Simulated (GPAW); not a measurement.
**Ti2O: single point with PBEsol**

Ti2O:

```xyz
3
Lattice="2.9194 0.0000 0.0000 -1.4597 2.5283 0.0000 0.0000 0.0000 4.7130" Properties=species:S:1:pos:R:3 pbc="T T T"
Ti    0.0328    1.6730    3.4365
Ti    1.4610    0.8678    1.3371
O     0.0205    0.0285    0.0058
```

The cell isn't the ideal one: atoms moved at random, drawn with an rms of 0.05 Å.

```
Program             : GPAW 26.7.0
Task                : single point
Functional          : PBEsol
Potentials or basis : PAW data sets generated in the run's folder for this functional
Cutoff              : 800 eV
Basis               : pw
k mesh              : 10 × 10 × 6
Occupations         : fermi-dirac, width 0.05 eV
Spin                : no spin polarisation
```

```json
{
  "Pressure": "5.4 GPa",
  "Largest force": "1.281 eV/Å",
  "Band gap on the k mesh": "none (metal or under the smearing width)"
}
```

Forces on the atoms (eV/Å):
```
Ti  -0.077  0.211  0.944
Ti   0.106 -0.003 -1.277
O   -0.030 -0.208  0.333
```

Stress tensor (GPa, compression positive):
```
 4.12 -0.32  0.10
-0.32  3.69 -0.33
 0.10 -0.33  8.36
```

Levels at points of the mesh, in eV from the Fermi level:
```tsv
k point	band 12	band 13	band 14	band 15	band 16	band 17	band 18	band 19
(0.00, 0.00, 0.00)	-5.79	-3.69	-0.38	0.31	0.49	0.54	0.95	1.05
(0.00, 0.00, 0.50)	-5.88	-1.99	-1.57	0.11	0.13	1.43	1.96	2.07
(0.00, 0.50, 0.00)	-6.32	-2.84	-1.39	-0.43	1.26	1.71	3.02	3.14
(0.00, 0.50, 0.50)	-6.22	-1.64	-1.41	-0.62	-0.35	0.87	2.97	3.14
(0.50, 0.00, 0.00)	-6.34	-2.82	-1.36	-0.43	1.24	1.76	2.97	3.14
(0.50, 0.00, 0.50)	-6.24	-1.63	-1.38	-0.57	-0.41	0.88	2.98	3.13
(0.50, 0.50, 0.00)	-6.38	-2.79	-1.31	-0.45	1.27	1.78	2.95	3.08
(0.50, 0.50, 0.50)	-6.28	-1.58	-1.33	-0.53	-0.49	0.89	3.00	3.11
```

It took 3.6 min on 1 thread of Arm Neoverse V2 (shared host), peak memory 0.52 GiB.

Caveat: semilocal functionals often make such compounds metallic where correlation or magnetic order opens a gap, which also shifts bond lengths.
